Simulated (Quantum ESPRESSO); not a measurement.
Crystal: Mo.

```
Mo
1.0
    -1.50000    1.50000    1.50000
     1.50000   -1.50000    1.50000
     1.50000    1.50000   -1.50000
Mo
1
Direct
  0.00000 0.00000 0.00000
```

The cell was built by a generator and needn't be a form met in nature.

Base run:

```yaml
Program: Quantum ESPRESSO 7.5
Functional: LDA
Potentials_or_basis: GBRV 1.5 LDA
Cutoff: 612 eV
Density_cutoff: 4898 eV
k_mesh: 18 × 18 × 18
Occupations: methfessel-paxton, width 0.1 eV
Spin: no spin polarisation
```

Its results: band gap on the k mesh none (metal or under the smearing width); pressure 39.8 GPa.

Task: The run is repeated on the same cell with these changes: functional from LDA to PBE; potentials or basis from GBRV 1.5 LDA to GBRV 1.5 PBE. What comes out?

Result: Band gap on the k mesh none (metal or under the smearing width); pressure 55.5 GPa.

Caveats: the pressure on the cell as given is tens of GPa.

Not every run made on this cell is shown here.

Wall-clock times: LDA single point, 11 s; PBE single point, 11 s. They ran on one thread of Intel Xeon 6975P-C (Granite Rapids). Launch command: `OMP_NUM_THREADS=1 pw.x -in pw.in > pw.out`. This isn't a like-for-like benchmark. The hosts were shared with other jobs.
